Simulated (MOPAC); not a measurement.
# C2H6AlBr (SMILES C[CH2][AlH][Br]) at PM6-DH+

What is the adiabatic ionisation energy of C2H6AlBr at PM6-DH+? 

The calculation is run with MOPAC 23.2.5.

1 further run of the same task is left out (it didn't finish).

**1. The structure to begin with**

C2H6AlBr: 10 atoms, total charge 0, spin state singlet. SMILES: `C[CH2][AlH][Br]`. All atoms were displaced at random from a relaxed shape. The run starts from this shape.

Bond lengths: C1–C2 1.534 Å, C2–Al3 1.942 Å, Al3–Br4 2.278 Å, C1–H5 1.091 Å, C1–H6 1.089 Å, C1–H7 1.095 Å, C2–H8 1.095 Å, C2–H9 1.084 Å, Al3–H10 1.553 Å. Some angles: C1–C2–Al3 117.7°, C2–Al3–Br4 117.9°, C1–C2–H8 110.3°, C1–C2–H9 111.0°, Al3–C2–H8 106.6°, Al3–C2–H9 106.9°, C2–C1–H5 111.5°, C2–C1–H6 110.6°, C2–C1–H7 112.3°, C2–Al3–H10 125.3°.

**2. A geometry optimisation at PM6-DH+**

Contents of c2h6albr.mop:

```
PM6-DH+ EF MULLIK GRADIENTS DISP CYCLES=300 GNORM=0.01 AUX(PRECISION=6) T=10M THREADS=1
C2H6AlBr

C     -1.013481 1     0.798429 1     0.223436 1
C      0.061662 1    -0.195921 1     0.679327 1
Al     1.260044 1    -0.911693 1    -0.670633 1
Br     0.942326 1    -0.260950 1    -2.830650 1
H     -1.683328 1     0.353467 1    -0.513161 1
H     -1.624888 1     1.114504 1     1.067927 1
H     -0.582866 1     1.696301 1    -0.233003 1
H      0.693617 1     0.255138 1     1.451751 1
H     -0.383709 1    -1.043266 1     1.186925 1
H      2.434742 1    -1.890343 1    -0.398916 1
```

Started as:

```console
$ mopac c2h6albr.mop
```

c2h6albr.out:

```text
MOPAC v23.2.5
PM6-DH+ CALCULATION RESULTS
[...]
 *  GNORM      - EXIT WHEN GRADIENT NORM DROPS BELOW 0.010
[...]
           Empirical Formula: C2 H6 Al Br  =    10 atoms
      MOLECULAR POINT GROUP   :   Cs
[...]
          *                 WARNING                   *
          *                                           *
[...]
          *              END OF WARNING               *
          *                                           *
[...]
 CYCLE:     1 TIME:   0.000 TIME LEFT: 10.00M  GRAD.:    42.386 HEAT: -19.16061
[...]
 CYCLE:    40 TIME:   0.000 TIME LEFT: 10.00M  GRAD.:     0.016 HEAT: -21.02748
[...]
     SCF FIELD WAS ACHIEVED
[...]
                              SUM =        -21.02748 KCAL/MOL = FINAL HEAT OF FORMATION
          TOTAL ENERGY            =       -606.77869 EV
          ELECTRONIC ENERGY       =      -1854.67105 EV
          CORE-CORE REPULSION     =       1247.89236 EV
          COSMO AREA              =        132.75 SQUARE ANGSTROMS
          COSMO VOLUME            =        127.19 CUBIC ANGSTROMS
          GRADIENT NORM           =          0.01602          =       0.00507 PER ATOM
          IONIZATION POTENTIAL    =         10.285681 EV
          HOMO LUMO ENERGIES (EV) =        -10.286  0.703
          NO. OF FILLED LEVELS    =         12
          MOLECULAR WEIGHT        =        136.9549         POINT GROUP:  Cs
[...]
                             CARTESIAN COORDINATES
   1    C       -0.941754747     0.745778730     0.136982871
   2    C        0.077172483    -0.206443317     0.727035331
   3   Al        1.242244744    -0.901331447    -0.663570792
   4   Br        0.900422404    -0.227553669    -2.790092530
   5    H       -1.595591605     0.270179141    -0.607227005
   6    H       -1.601575605     1.138202720     0.923650360
   7    H       -0.484766903     1.619137292    -0.348767686
   8    H        0.703317028     0.292311386     1.491007003
   9    H       -0.411681726    -1.060928021     1.232310591
  10    H        2.407912946    -1.905989495    -0.393355551
           Empirical Formula: C2 H6 Al Br  =    10 atoms
[...]
              NET ATOMIC CHARGES AND DIPOLE CONTRIBUTIONS
  ATOM NO.   TYPE          CHARGE      No. of ELECS.   s-Pop       p-Pop       d-Pop
    1          C          -0.399912        4.3999     1.06815     3.33176
    2          C          -0.490880        4.4909     1.10505     3.38583
    3         Al           0.555335        2.4447     1.01072     1.38968     0.04426
    4         Br          -0.308479        7.3085     1.98596     5.31847     0.00405
    5          H           0.142312        0.8577     0.85769
    6          H           0.132886        0.8671     0.86711
    7          H           0.142184        0.8578     0.85782
    8          H           0.152782        0.8472     0.84722
    9          H           0.152807        0.8472     0.84719
   10          H          -0.079034        1.0790     1.07903
 DIPOLE           X         Y         Z       TOTAL
 POINT-CHG.     0.462    -0.837     2.471     2.649
 HYBRID        -0.394     0.406    -0.448     0.722
 SUM            0.068    -0.430     2.023     2.069
[...]
 * JOB ENDED NORMALLY *
[...]
```

Wall time 0.2 s (1 thread of Intel Xeon Platinum 8488C (Sapphire Rapids), shared host).

Steps, from the record of the run:

| step | energy from the first frame kept (eV) | largest force (eV/Å) |
| --- | --- | --- |
| 0 | 0.0000 | 1.0690 |
| 2 | -0.0487 | 0.4390 |
| 4 | -0.0595 | 0.2154 |
| 6 | -0.0669 | 0.2659 |
| 8 | -0.0706 | 0.1339 |
| 10 | -0.0729 | 0.0734 |
| 12 | -0.0757 | 0.0751 |
| 14 | -0.0778 | 0.0884 |
| 16 | -0.0800 | 0.0559 |
| 18 | -0.0809 | 0.0200 |
| 20 | -0.0809 | 0.0072 |
| 22 | -0.0809 | 0.0055 |
| 24 | -0.0810 | 0.0021 |
| 26 | -0.0810 | 0.0011 |
| 28 | -0.0810 | 0.0011 |
| 30 | -0.0810 | 0.0004 |
| 32 | -0.0810 | 0.0004 |
| 34 | -0.0810 | 0.0004 |
| 36 | -0.0810 | 0.0032 |
| 38 | -0.0810 | 0.0004 |
| 39 | -0.0810 | 0.0005 |

After the run. Bond lengths: C1–C2 1.514 Å, C2–Al3 1.943 Å, Al3–Br4 2.257 Å, C1–H5 1.099 Å, C1–H6 1.099 Å, C1–H7 1.099 Å, C2–H8 1.107 Å, C2–H9 1.107 Å, Al3–H10 1.562 Å. Some angles: C1–C2–Al3 110.5°, C2–Al3–Br4 118.5°, C1–C2–H8 111.5°, C1–C2–H9 111.5°, Al3–C2–H8 108.4°, Al3–C2–H9 108.4°, C2–C1–H5 113.1°, C2–C1–H6 110.5°, C2–C1–H7 113.1°, C2–Al3–H10 123.6°.

**3. The doublet cation: a geometry optimisation at PM6-DH+**

Contents of run.mop:

```
PM6-DH+ DISP DOUBLET CHARGE=1 UHF CYCLES=300 GNORM=0.05 THREADS=1 AUX(PRECISION=6)
PM6-DH+ optimise

C -0.941755 1 0.745779 1 0.136983 1
C 0.077172 1 -0.206443 1 0.727035 1
Al 1.242245 1 -0.901331 1 -0.663571 1
Br 0.900422 1 -0.227554 1 -2.790093 1
H -1.595592 1 0.270179 1 -0.607227 1
H -1.601576 1 1.138203 1 0.923650 1
H -0.484767 1 1.619137 1 -0.348768 1
H 0.703317 1 0.292311 1 1.491007 1
H -0.411682 1 -1.060928 1 1.232311 1
H 2.407913 1 -1.905989 1 -0.393356 1
```

Started as:

```console
$ mopac run.mop
```

run.out:

```text
MOPAC v23.2.5
PM6-DH+ CALCULATION RESULTS
[...]
 *  GNORM      - EXIT WHEN GRADIENT NORM DROPS BELOW 0.050
[...]
           Empirical Formula: C2 H6 Al Br  =    10 atoms
      MOLECULAR POINT GROUP   :   Cs
[...]
          *                 WARNING                   *
          *                                           *
[...]
          *              END OF WARNING               *
          *                                           *
[...]
 CYCLE:     1 TIME:   0.016 TIME LEFT:  2.00D  GRAD.:   150.370 HEAT:  211.7590
[...]
 CYCLE:    48 TIME:   0.008 TIME LEFT:  2.00D  GRAD.:     0.048 HEAT:  187.3394
[...]
     SCF FIELD WAS ACHIEVED
[...]
                              SUM =        187.33936 KCAL/MOL = FINAL HEAT OF FORMATION
          TOTAL ENERGY            =       -597.74241 EV
          ELECTRONIC ENERGY       =      -1851.27025 EV
          CORE-CORE REPULSION     =       1253.52784 EV
          COSMO AREA              =        133.57 SQUARE ANGSTROMS
          COSMO VOLUME            =        128.74 CUBIC ANGSTROMS
          GRADIENT NORM           =          0.04754          =       0.01503 PER ATOM
          IONIZATION POTENTIAL    =         15.102285 EV
          ALPHA SOMO LUMO (EV)    =        -15.102 -4.445
          BETA  SOMO LUMO (EV)    =        -15.761 -6.968
          NO. OF ALPHA ELECTRONS  =         12
          NO. OF BETA  ELECTRONS  =         11
          MOLECULAR WEIGHT        =        136.9549         POINT GROUP:  Cs
[...]
                             CARTESIAN COORDINATES
   1    C       -0.861342982     0.706334711     0.062195178
   2    C       -0.003117882    -0.173361170     0.834322480
   3   Al        1.355432169    -0.955992045    -0.808263370
   4   Br        0.823894710    -0.185636791    -2.740071650
   5    H       -1.533030154     0.231529988    -0.676218809
   6    H       -1.593237210     1.169277668     0.793097404
   7    H       -0.390514255     1.596753859    -0.393238995
   8    H        0.783650224     0.259178077     1.466900208
   9    H       -0.385464531    -1.149115163     1.163126773
  10    H        2.231543202    -1.823155189     0.135014012
           Empirical Formula: C2 H6 Al Br  =    10 atoms
[...]
              NET ATOMIC CHARGES AND DIPOLE CONTRIBUTIONS
  ATOM NO.   TYPE          CHARGE      No. of ELECS.   s-Pop       p-Pop       d-Pop
    1          C          -0.501307        4.5013     1.07999     3.42132
    2          C          -0.264707        4.2647     1.15489     3.10981
    3         Al           0.804147        2.1959     1.01608     1.13389     0.04588
    4         Br          -0.048531        7.0485     1.97836     5.06496     0.00522
    5          H           0.198767        0.8012     0.80123
    6          H           0.246947        0.7531     0.75305
    7          H           0.198677        0.8013     0.80132
    8          H           0.180505        0.8195     0.81949
    9          H           0.180344        0.8197     0.81966
   10          H           0.005157        0.9948     0.99484
 DIPOLE           X         Y         Z       TOTAL
 POINT-CHG.     0.600    -1.623     6.487     6.714
 HYBRID        -0.668     0.595    -0.353     0.962
 SUM           -0.068    -1.028     6.134     6.220
[...]
                    (S**2)  =    0.753693
[...]
 * JOB ENDED NORMALLY *
[...]
```

It took 0.26 s on 1 thread of Intel Xeon Platinum 8488C (Sapphire Rapids), shared host.

Steps, from the record of the run:

| step | energy from the first frame kept (eV) | largest force (eV/Å) |
| --- | --- | --- |
| 0 | 0.0000 | 4.6608 |
| 2 | -0.7830 | 1.5130 |
| 4 | -0.8465 | 1.7929 |
| 6 | -0.9743 | 0.6946 |
| 8 | -1.0243 | 0.7036 |
| 10 | -1.0482 | 0.2337 |
| 12 | -1.0519 | 0.1156 |
| 14 | -1.0538 | 0.0595 |
| 16 | -1.0547 | 0.0571 |
| 18 | -1.0562 | 0.0698 |
| 20 | -1.0573 | 0.0791 |
| 22 | -1.0578 | 0.1129 |
| 24 | -1.0583 | 0.0481 |
| 26 | -1.0588 | 0.0111 |
| 28 | -1.0589 | 0.0056 |
| 30 | -1.0589 | 0.0048 |
| 32 | -1.0589 | 0.0027 |
| 34 | -1.0589 | 0.0040 |
| 36 | -1.0589 | 0.0036 |
| 38 | -1.0588 | 0.0594 |
| 40 | -1.0589 | 0.0016 |
| 42 | -1.0589 | 0.0033 |
| 44 | -1.0589 | 0.0036 |
| 46 | -1.0589 | 0.0013 |
| 47 | -1.0589 | 0.0011 |

After the run. Bond lengths: C1–C2 1.451 Å, C2–Al3 2.271 Å, Al3–Br4 2.147 Å, C1–H5 1.105 Å, C1–H6 1.133 Å, C1–H7 1.105 Å, C2–H8 1.098 Å, C2–H9 1.098 Å, Al3–H10 1.552 Å. Some angles: C1–C2–Al3 100.2°, C2–Al3–Br4 112.3°, C1–C2–H8 119.4°, C1–C2–H9 119.5°, Al3–C2–H8 97.1°, Al3–C2–H9 96.8°, C2–C1–H5 117.0°, C2–C1–H6 106.6°, C2–C1–H7 117.1°, C2–Al3–H10 95.2°.

**4. Summary of results**

Level: PM6-DH+.

| quantity | value |
| --- | --- |
| run 1, PM6-DH+: total energy at the end | -22.29871 Eh |
| run 1, PM6-DH+: dipole moment | 2.07 D |
| run 1, PM6-DH+: HOMO energy | -10.29 eV |
| run 1, PM6-DH+: LUMO energy | 0.70 eV |
| run 1, PM6-DH+: HOMO–LUMO gap | 10.99 eV |
| run 1, PM6-DH+: dispersion energy | -2.38 kJ/mol |
| run 1, PM6-DH+: heat of formation | -21.0 kcal/mol |
| doublet cation: total energy at the end | -21.96663 Eh |
| doublet cation: HOMO energy (over α and β) | -15.10 eV |
| doublet cation: LUMO energy (over α and β) | -6.97 eV |
| doublet cation: dispersion energy | -2.44 kJ/mol |
| doublet cation: heat of formation | 187.3 kcal/mol |
| doublet cation: ⟨S²⟩ | 0.754 |
| adiabatic ionisation energy (to the doublet cation, no zero-point term) | 9.036 eV |

**Reading.** The adiabatic ionisation energy (to the doublet cation, no zero-point term) is 9.04 eV (872 kJ/mol). The optimisation (run 1, PM6-DH+) took 39 steps and changed the energy by -0.081 eV. Mulliken charges (run 1, PM6-DH+) run from -0.78 on C2 to +1.12 on Al3. The optimisation (doublet cation) took 47 steps and changed the energy by -1.059 eV.
